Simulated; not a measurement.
# Zn2CdO3: a closer look at a trial structure

Aim: for this structure of Zn2CdO3, compute bands, density of states and charges, tighten the relaxation, compute its phonons and locate the band edges and the effective masses.

Method: DFT PBE, scalar-relativistic, plane waves, PAW.

1 further run of the same task is left out (it didn't finish). Runs told in other sessions of the task aren't counted.

**1. Starting point**

Symmetry: P3m1, No. 156, trigonal system. The conventional cell has a = 3.358 Å, b = 3.358 Å, c = 8.417 Å, α = 90.00°, β = 90.00°, γ = 120.00°. Around Zn (site symmetry 3m) lie 4 O at 1.99 to 2.04 Å. Zn (site symmetry 3m) has 4 O at 1.96 to 2.04 Å in its first shell of neighbours. Cd (site symmetry 3m) is surrounded by 4 O at 2.17 to 2.22 Å. Around O (site symmetry 3m) lie 3 Zn at 2.04 Å and 1 Cd at 2.22 Å. O (site symmetry 3m) is surrounded by 1 Zn at 1.96 Å and 3 Cd at 2.17 Å. Around O (site symmetry 3m) lie 4 Zn at 1.99 to 2.04 Å.

Structure file:

```
Zn Cd O
1.0
     3.35849    0.00000    0.00000
    -1.67924    2.90854    0.00000
     0.00000    0.00000    8.41730
Zn Cd O
2 1 3
Direct
  0.00000 0.00000 0.01213
  0.66667 0.33333 0.32296
  0.33333 0.66667 0.67324
  0.33333 0.66667 0.93722
  0.66667 0.33333 0.55631
  0.00000 0.00000 0.24813
```

The cell was relaxed beforehand at this level, from a generated guess; it is a trial structure. At a tolerance of 0.02 Å it has space group P3m1 (No. 156); it has 13.70 Å³/atom, an uncorrected energy of -1.24 eV/atom over the elements.

**2. Static run: bands, density of states and charges**

The input, input.yaml:

```yaml
crystal:
  lattice:
    - [3.3584879387, 0.0, 0.0]
    - [-1.6792439693, 2.9085358732, 0.0]
    - [0.0, 0.0, 8.417297799]
  atoms:
    - { symbol: Zn, position: [0.0, 0.0, 0.0121287259] }
    - { symbol: Zn, position: [0.6666666667, 0.3333333333, 0.3229637174] }
    - { symbol: Cd, position: [0.3333333333, 0.6666666667, 0.6732411743] }
    - { symbol: O, position: [0.3333333333, 0.6666666667, 0.9372202066] }
    - { symbol: O, position: [0.6666666667, 0.3333333333, 0.5563143827] }
    - { symbol: O, position: [0.0, 0.0, 0.2481317929] }
basis:
  ecutwfc: 420
kpoints:
  mp_grid: { grid: [12, 12, 4] }
  band_path:
    path:
      - [[0.0, 0.0, 0.0], [0.5, 0.0, 0.0], [0.33333333, 0.33333333, 0.0], [0.0, 0.0, 0.0], [0.0, 0.0, 0.5], [0.5, 0.0, 0.5], [0.33333333, 0.33333333, 0.5], [0.0, 0.0, 0.5]]
      - [[0.5, 0.0, 0.5], [0.5, 0.0, 0.0]]
      - [[0.33333333, 0.33333333, 0.5], [0.33333333, 0.33333333, 0.0]]
    npoints: 14
hamiltonian:
  xc: pbe
scf:
  occupations: { method: gaussian, width: 0.01 }
  n_extra_bands: 15
output:
  forces: true
  stress: true
  eigenvalues: true
  populations: true
  dos: { projected: true, de: 0.02, nscf_kmesh: { grid: [15, 15, 5] } }
  bader: true
  write_density: true
  write_potential: true
  elf: true
  volumetric_format: npy
```

Command:

```console
> dft run input.yaml --threads 1 --pin off --max-ram 2560MiB --backend cpu --events-out ev --progress --plain --runs-dir out
```

The log of the run:

```text
Warning: RAYON_NUM_THREADS=1 ignored (pool sized by the plan → 1); use --threads N
scf.n_extra_bands = 15 over 31 filled bands (N_el = 62.0): the run solves 46 bands
Engine: dft, x86_64-unknown-linux-gnu
Pseudopotentials: kind: paw
Pseudopotential: Zn, paw, valence charge 12, recommended cutoff 420 eV (normal), Zn.paw
Pseudopotential: Cd, paw, valence charge 20, recommended cutoff 420 eV (normal), Cd.paw
Pseudopotential: O, paw, valence charge 6, recommended cutoff 420 eV (normal), O.paw
Functional definition: PBE
  parameter kappa = 0.804
  parameter beta = 0.06672455060314922
  exchange = pbe_x(kappa = kappa, mu = beta*pi^2/3)
  correlation = pbe_c(beta = beta)
Crystal: 6 atoms, lattice volume = 82.223 Å³
Basis set: ecut = 420 eV, 1613 PW (Γ), exchange–correlation on 48×48×120 points (8 copies of the dense FFT grid, shifted against one another)
Bands: 46, of which v1, the nominal top of the filled ones, is band 31 counted from 1 (30 counted from 0)
Symmetry: 6 space group operations
Space group: P3m1 (ITA 156), of the structure as read, at distance tolerance 4.3e-5 Å
k-points: 69 of 576 (time reversal used)
Non-local potential: Zn, projectors of the file, l = 0: 2, l = 1: 2, l = 2: 3, l = 3: 1
Non-local potential: Cd, projectors of the file, l = 0: 3, l = 1: 2, l = 2: 2, l = 3: 1
Non-local potential: O, projectors of the file, l = 0: 2, l = 1: 2, l = 2: 1
PAW form: soft (Blöchl's): semilocal exchange-correlation on the pseudo side does not see the compensation charge
PAW one-centre angular grid: Zn, 590 points (default); XC on 64 Gauss nodes
PAW one-centre angular grid: Cd, 590 points (default); XC on 64 Gauss nodes
PAW one-centre angular grid: O, 110 points (default); XC on 64 Gauss nodes
Initial density: superposition of atomic densities (neutral atoms: chi_scale 0, normalization atom), corrected by the library's trained network
Initial wavefunctions: pseudopotential atomic-orbital guess
Functional: x = pbe(κ = 0.804, μ = 0.2195149727645171), c = pbe(β = 0.06672455060314922)
SCF iter   1: F=—  HF=-16594.843804 eV  |F-HF|=—  |Δ(HF+E_count)|=         —  Δρ=1.58e-3  dr2=3.45e-3  ethr=1.77e-3  ⟨swp⟩=6.0  Hψ=12870  notcnv=0  defer=135
preconditioner: auto → Resta (q_TF=auto, 2.603 Å⁻¹)  ε∞=4.5  [insulator: Δε(μ)=0.097 eV  Ē_g=16.068 eV  σ=0.010 eV  W_gap=1.00  n_scr=24 (ndim 8)  ℏωp=30.1 eV  f_vac=0.056  D(μ)=0.00/eV (n_scr^D=0)  ε∞_Penn≈4.5]
SCF iter   2: F=—  HF=-16594.844984 eV  |F-HF|=—  |Δ(HF+E_count)|=   1.18e-3  Δρ=7.82e-4  dr2=8.12e-4  ethr=5.57e-6  ⟨swp⟩=2.1  Hψ=6032  notcnv=0  defer=602
SCF iter   3: F=—  HF=-16594.844952 eV  |F-HF|=—  |Δ(HF+E_count)|=   3.24e-5  Δρ=3.67e-4  dr2=2.87e-4  ethr=1.31e-6  ⟨swp⟩=2.4  Hψ=4458  notcnv=0  defer=602
SCF iter   4: F=—  HF=-16594.844923 eV  |F-HF|=—  |Δ(HF+E_count)|=   2.91e-5  Δρ=1.21e-4  dr2=1.15e-5  ethr=4.62e-7  ⟨swp⟩=2.4  Hψ=4276  notcnv=0  defer=602
SCF iter   5: F=—  HF=-16594.844971 eV  |F-HF|=—  |Δ(HF+E_count)|=   4.83e-5  Δρ=8.42e-5  dr2=4.75e-6  ethr=1.86e-8  ⟨swp⟩=2.0  Hψ=4299  notcnv=0  defer=602
SCF iter   6: F=—  HF=-16594.844970 eV  |F-HF|=—  |Δ(HF+E_count)|=   9.20e-7  Δρ=3.06e-5  dr2=7.23e-7  ethr=7.66e-9  ⟨swp⟩=2.0  Hψ=4320  notcnv=0  defer=602
SCF iter   7: F=-16594.844970 eV  HF=-16594.844970 eV  |F-HF|=4.62e-8  |Δ(HF+E_count)|=   8.45e-8  Δρ=9.92e-6  dr2=7.62e-8  ethr=1.61e-10  ⟨swp⟩=12.1  Hψ=23978  notcnv=0
SCF 1 converged in 7 iterations: F = -16594.844970 eV  dr2 = 7.62e-8
NSCF: frozen V_eff on 129 k-points
NSCF: frozen V_eff on 119 k-points
SCF converged after 7 iterations
Free energy (F): -16594.844970 eV
Harris-Foulkes:  -16594.844970 eV  (|F-HF|=4.62e-8)
Internal energy: -16594.844970 eV  (E = F + TS)
E sigma→0 (E₀):  -16594.844970 eV
Fermi energy:    7.595116 eV
--- Per-component energies (eV) ---
  E_band       = -401.728980
  E_kinetic    = 1287.882070
  E_local      = -7838.982313  (includes V_loc(G=0)·N_el)
  E_nonlocal   = 1418.095749
  E_hartree    = 3395.862946
  E_xc         = -668.678474
  E_vxc        = -603.208324  (∫ρ·V_xc dr)
  E_paw        = -8222.839414  (= ΣΔE_a)
  E_vpaw       = -1457.254437  (= ΣTr[D̂ρ^β])
  E_aug_tail   = 0.006418  (compensation charges beyond the density's cutoff)
  E_ewald      = -5966.191953
  E_smearing   = -0.000000  (= −TS)
  E_closure    = 0.000000  (closes the sum)
  Σ components = -16594.844970   (vs F -16594.844970, Δ=0.00e0)
--- Forces (eV/Å), atoms counted from 1 ---
  atom   1  Zn     0.00000000    -0.00000000     0.00519044
  atom   2  Zn     0.00000000    -0.00000000     0.00457476
  atom   3  Cd     0.00000000     0.00000000     0.00205900
  atom   4  O     -0.00000000    -0.00000000    -0.00033735
  atom   5  O     -0.00000000    -0.00000000    -0.00636949
  atom   6  O     -0.00000000    -0.00000000    -0.00513884
  max |Σ_I F_I| component: 2.15e-5 eV/Å
--- Stress (GPa, compression-positive) ---
        0.016345       0.000000      -0.000000
        0.000000       0.016345       0.000000
       -0.000000       0.000000      -0.018424
  P = ⅓ Tr σ = 0.0048 GPa (0.048 kbar)
--- Band table (eV; the first three rows and the last of 69) ---
  k-point 0: bands = ["-92.8024", "-53.9107", "-53.9107", "-53.8605", "-9.9288", "-9.5725", "-9.3457", "0.4066", "0.4898", "0.4898", "1.2115", "1.2115", "2.0156", "2.1102", "2.1286", "2.1286", "2.2728", "2.2728", "3.0481", "3.0481", "3.1893", "3.1893", "4.1022", "4.4312", "6.8165", "6.8165", "7.0205", "7.0205", "7.4028", "7.5392", "7.5392", "7.6504", "11.0729", "11.3472", "15.3695", "16.5542", "19.9665", "19.9665", "20.2904", "20.3072", "20.3072", "21.4513", "21.4513", "23.4763", "24.3614", "25.8508"]
  k-point 1: bands = ["-92.8024", "-53.9107", "-53.9107", "-53.8605", "-9.9106", "-9.6164", "-9.3200", "0.4067", "0.4900", "0.4900", "1.2122", "1.2122", "1.9811", "2.1190", "2.1190", "2.2650", "2.2800", "2.2800", "3.0484", "3.0484", "3.1920", "3.1920", "3.5003", "5.1151", "6.7347", "6.7536", "6.7536", "7.1157", "7.1157", "7.5051", "7.5051", "8.3409", "10.2631", "12.0438", "14.9560", "17.1705", "19.7277", "19.9559", "19.9559", "20.3252", "20.3252", "21.4723", "21.4723", "23.4830", "24.5439", "25.6649"]
  k-point 2: bands = ["-92.8024", "-53.9107", "-53.9107", "-53.8605", "-9.8879", "-9.6596", "-9.2995", "0.4069", "0.4902", "0.4902", "1.2129", "1.2129", "1.9662", "2.1102", "2.1102", "2.2864", "2.2864", "2.4816", "3.0486", "3.0486", "3.0846", "3.1946", "3.1946", "5.8922", "5.9883", "6.7115", "6.7115", "7.2030", "7.2030", "7.4578", "7.4578", "8.9926", "9.5506", "12.4275", "14.6321", "17.9452", "18.9245", "19.9452", "19.9452", "20.3442", "20.3442", "21.4919", "21.4919", "23.5024", "24.8461", "25.3434"]
  k-point 68: bands = ["-92.8017", "-53.9191", "-53.9184", "-53.8591", "-9.3538", "-9.2695", "-9.1433", "0.5375", "0.8976", "1.0741", "1.1074", "1.3439", "2.2650", "2.3606", "2.3615", "2.8613", "2.8781", "2.9125", "3.0122", "3.1637", "3.2982", "3.3743", "3.4229", "3.6906", "4.0123", "5.1154", "5.4426", "5.7306", "5.8545", "6.0633", "6.1343", "13.6226", "14.0817", "14.4372", "14.8409", "15.1409", "15.4018", "16.6159", "17.5547", "17.7998", "18.9520", "19.8276", "19.9337", "23.6405", "23.8449", "24.3244"]
--- Löwdin populations: 6 sites ---
  site symbol       q [e]
     0     Zn     10.5988
     1     Zn     10.5834
     2     Cd     18.6280
     3      O      7.2038
     4      O      7.2108
     5      O      7.2242
  spilling = 0.008887 (of n_electrons = 62.000000)
--- Bader charges: 6 sites ---
  site symbol  charge [e]  shift [e]
     0     Zn      1.1939     0.0094
     1     Zn      1.2186     0.0096
     2     Cd      1.1047     0.0014
     3      O     -1.1752     0.0060
     4      O     -1.1469     0.0022
     5      O     -1.1951     0.0094
  estimated error of the sums over rays = 2.8e-4 e
```

It took 71 s on 1 thread of Intel Xeon 6975P-C (Granite Rapids), shared host; peak memory 0.62 GiB.

Site by site:

```tsv
atom	Löwdin electrons	Bader charge (e)	Bader volume (Å³)
Zn1	10.60	+1.19	11.8
Zn2	10.58	+1.22	11.8
Cd3	18.63	+1.10	17.1
O4	7.20	-1.18	14.2
O5	7.21	-1.15	13.4
O6	7.22	-1.20	13.9
```

The Löwdin counts miss 0.55 of the 62 electrons, which the atomic orbitals do not span, so they are no charges.

From bands.tsv, the levels nearest the gap at the path's corners, in eV from the valence-band top:

| point | band 28 | band 29 | band 30 | band 31 | band 32 | band 33 | band 34 |
| --- | --- | --- | --- | --- | --- | --- | --- |
| Γ | -0.52 | -0.14 | 0.00 | 0.00 | 0.11 | 3.53 | 3.81 |
| M | -1.56 | -1.28 | -1.18 | -0.71 | 4.66 | 5.23 | 5.71 |
| K | -2.13 | -1.43 | -1.24 | -1.15 | 6.08 | 6.52 | 7.00 |
| Γ | -0.52 | -0.14 | 0.00 | 0.00 | 0.11 | 3.53 | 3.81 |
| A | -0.34 | -0.34 | -0.08 | -0.08 | 1.45 | 2.01 | 4.89 |
| L | -1.85 | -1.48 | -0.81 | -0.58 | 4.62 | 5.03 | 5.75 |
| H | -1.81 | -1.69 | -1.48 | -1.41 | 6.08 | 6.54 | 6.90 |
| A | -0.34 | -0.34 | -0.08 | -0.08 | 1.45 | 2.01 | 4.89 |
| L | -1.85 | -1.48 | -0.81 | -0.58 | 4.62 | 5.03 | 5.75 |
| M | -1.56 | -1.28 | -1.18 | -0.71 | 4.66 | 5.23 | 5.71 |
| H | -1.81 | -1.69 | -1.48 | -1.41 | 6.08 | 6.54 | 6.90 |
| K | -2.13 | -1.43 | -1.24 | -1.15 | 6.08 | 6.52 | 7.00 |

Highest filled and lowest empty level along the path:

```
distance (1/Å)  highest filled (eV)  lowest empty (eV)
          0.00                 0.00               0.11
          0.31                -0.13               1.30
          0.62                -0.42               2.74
          0.93                -0.67               4.21
          1.17                -0.73               4.71
          1.35                -0.86               5.08
          1.53                -1.00               5.62
          1.70                -1.15               6.08
          2.06                -0.65               4.33
          2.42                -0.24               2.38
          2.77                -0.05               0.74
          3.00                 0.00               0.25
          3.11                -0.03               0.69
          3.22                -0.06               1.15
          3.32                -0.08               1.45
          3.63                -0.14               1.91
          3.94                -0.34               2.89
          4.25                -0.55               4.15
          4.49                -0.63               4.68
          4.67                -0.90               5.10
          4.85                -1.14               5.66
          5.03                -1.41               6.08
          5.38                -0.99               4.29
          5.74                -0.47               2.63
          6.10                -0.11               1.62
          6.30                -0.58               4.62
          6.41                -0.61               4.67
          6.52                -0.66               4.68
          6.62                -0.70               4.66
          6.70                -1.40               6.08
          6.81                -1.31               6.08
          6.92                -1.19               6.08
          7.02                -1.15               6.08
```

States per cell in windows of 1 eV, from dos.tsv and pdos.tsv (zero at the valence-band top):

```csv
from,to,total,Zn 3d,Cd 4d,O 2p
-7,-6,8.23,0.18,7.27,0.65
-6,-5,8.59,5.97,0.24,2.06
-5,-4,11.99,10.21,0.26,1.19
-4,-3,3.40,1.15,0.11,1.59
-3,-2,3.63,0.82,0.13,2.23
-2,-1,6.26,0.98,0.21,4.70
-1,0,4.12,0.52,0.20,3.28
0,1,0.03,0.00,0.00,0.01
1,2,0.24,0.00,0.00,0.08
2,3,0.46,0.00,0.00,0.14
3,4,0.79,0.00,0.00,0.19
4,5,1.30,0.00,0.00,0.25
5,6,1.64,0.00,0.00,0.23
```

A further 16 or so states lie below the table's range.

Density in a lattice plane of the grid's cell (edges 3.36 and 8.42 Å, at 0.000 of the third edge), which holds Zn and O.

Ten even steps from ' ' (0.02 e/Å³) to '@' (41.22 e/Å³):
```
                    
                    
                    
                    
                    
                    
                    
                    
                    
                    
                    
                    
                    
                    
....              ..
..                  
                    
                    
==..              ..
@@--              --
```
Columns run along the first of these edges and rows up along the second, over one cell in 10 and 20 even steps from the bottom left corner. Atoms in the plane (fractional): Zn at (0.00, 0.01), O at (0.00, 0.25).

ELF in the same plane.

Values, 12 rows by 6 columns:
```
0.17 0.14 0.30 0.55 0.30 0.14
0.07 0.07 0.12 0.17 0.12 0.07
0.04 0.07 0.14 0.16 0.14 0.07
0.05 0.09 0.14 0.18 0.14 0.09
0.02 0.07 0.19 0.24 0.19 0.07
0.01 0.04 0.25 0.42 0.26 0.04
0.08 0.05 0.08 0.11 0.08 0.05
0.77 0.62 0.14 0.17 0.14 0.62
0.27 0.80 0.29 0.10 0.29 0.80
0.79 0.63 0.18 0.04 0.18 0.63
0.07 0.15 0.10 0.06 0.10 0.15
0.00 0.06 0.16 0.39 0.16 0.06
```
Columns run along the first of these edges and rows up along the second, over one cell in 6 and 12 even steps from the bottom left corner. Atoms in the plane (fractional): Zn at (0.00, 0.01), O at (0.00, 0.25).

Both are smooth fields of the valence electrons: close to the nuclei they are not physical.

The highest ELF values outside the cores: 0.84 in the shell around O, 0.6 Å from O.

**3. Relaxing to 0.001 eV/Å, on the response runs' mesh and smearing**

The input, input.yaml:

```yaml
crystal:
  lattice:
    - [3.3584879387, 0.0, 0.0]
    - [-1.6792439693, 2.9085358732, 0.0]
    - [0.0, 0.0, 8.417297799]
  atoms:
    - { symbol: Zn, position: [0.0, 0.0, 0.0121287259] }
    - { symbol: Zn, position: [0.6666666667, 0.3333333333, 0.3229637174] }
    - { symbol: Cd, position: [0.3333333333, 0.6666666667, 0.6732411743] }
    - { symbol: O, position: [0.3333333333, 0.6666666667, 0.9372202066] }
    - { symbol: O, position: [0.6666666667, 0.3333333333, 0.5563143827] }
    - { symbol: O, position: [0.0, 0.0, 0.2481317929] }
basis:
  ecutwfc: 420
kpoints:
  mp_grid: { grid: [12, 12, 4] }
hamiltonian:
  xc: pbe
scf:
  occupations: { method: gaussian, width: 0.01 }
output:
  forces: true
  stress: true
  eigenvalues: true
relax:
  adjacent_minimum: "off"
  f_tol: 0.001
  max_steps: 60
  cell: { stress_tol: 0.01 }
```

Command:

```console
> dft run input.yaml --threads 1 --pin off --max-ram 2560MiB --backend cpu --events-out ev --progress --plain --runs-dir out
```

The log of the run (excerpt; [...] marks lines left out):

```text
Warning: RAYON_NUM_THREADS=1 ignored (pool sized by the plan → 1); use --threads N
[...]
Pseudopotentials: kind: paw
Pseudopotential: Zn, paw, valence charge 12, recommended cutoff 420 eV (normal), Zn.paw
Pseudopotential: Cd, paw, valence charge 20, recommended cutoff 420 eV (normal), Cd.paw
Pseudopotential: O, paw, valence charge 6, recommended cutoff 420 eV (normal), O.paw
Functional definition: PBE
[...]
Crystal: 6 atoms, lattice volume = 82.223 Å³
Basis set: ecut = 420 eV, 1613 PW (Γ), exchange–correlation on 48×48×120 points (8 copies of the dense FFT grid, shifted against one another)
Bands: 38, of which v1, the nominal top of the filled ones, is band 31 counted from 1 (30 counted from 0)
Symmetry: 6 space group operations
Space group: P3m1 (ITA 156), of the structure as read, at distance tolerance 4.3e-5 Å
k-points: 69 of 576 (time reversal used)
[...]
--- Band table (eV; the first three rows and the last of 69) ---
[...]
--- Relaxed structure (4 steps of the walk, 4 accepted, 1 SCFs on fresh bases) ---
  F+E_penalty+E_count = -16594.84495397 eV   max|allowed force component| = 1.506e-4 eV/Å   (the final SCF, on the basis selected at the relaxed cell)
  cell:  # Å, volume = 82.2254 Å³
    - [3.358577101035576, -2.88682702478986e-11, 8.437977345377231e-22]
    - [-1.6792885504927872, 2.908613090079938, -8.437977345415587e-22]
    - [2.1147900315135563e-21, -1.2209745940056596e-21, 8.417140318918978]
  atoms:
    - { symbol: Zn, position: [2.507982050868122e-21, -2.5079820509416525e-21, 0.01217556053896413] }
    - { symbol: Zn, position: [0.6666666666666666, 0.33333333333333326, 0.32298829074950564] }
    - { symbol: Cd, position: [0.3333333333333333, 0.6666666666666666, 0.6732581153098908] }
    - { symbol: O, position: [0.3333333333333333, 0.6666666666666666, 0.937213058021585] }
    - { symbol: O, position: [0.6666666666666666, 0.33333333333333326, 0.5562673363340455] }
    - { symbol: O, position: [-1.828940208955726e-21, 1.8289402090101896e-21, 0.24809763884600924] }
```

Wall time 41 s (1 thread of Intel Xeon 6975P-C (Granite Rapids), shared host); peak memory 0.51 GiB.

Relaxation path:

```
step  energy from step 1 (eV/cell)  largest force component (eV/Å)  pressure (GPa)  volume (Å³)
   1                        0.0000                          0.0063            0.00        82.22
   2                        0.0000                          0.0039            0.00        82.23
   3                        0.0000                          0.0013            0.00        82.23
   4                        0.0000                          0.0001            0.00        82.23
   5                        0.0000                          0.0002            0.00        82.23
```

Step 1 is the start. Step 5 repeats the geometry before it on a plane-wave basis chosen anew for that cell, so its energy need not be comparable with the rows above.

|  | before | after | change |
| --- | --- | --- | --- |
| a (Å) | 3.358 | 3.359 | 0.0 % |
| b (Å) | 3.358 | 3.359 | 0.0 % |
| c (Å) | 8.417 | 8.417 | 0.0 % |
| volume (Å³/atom) | 13.70 | 13.70 | 0.0 % |
| shortest distance (Å) | 1.964 | 1.964 | 0.0 % |
| space group (0.01 Å) | P3m1 | P3m1 | same |

Forces and stress were held to the start's 6 operations: a distortion of lower symmetry was not tested.

[end of part 1 of 2]
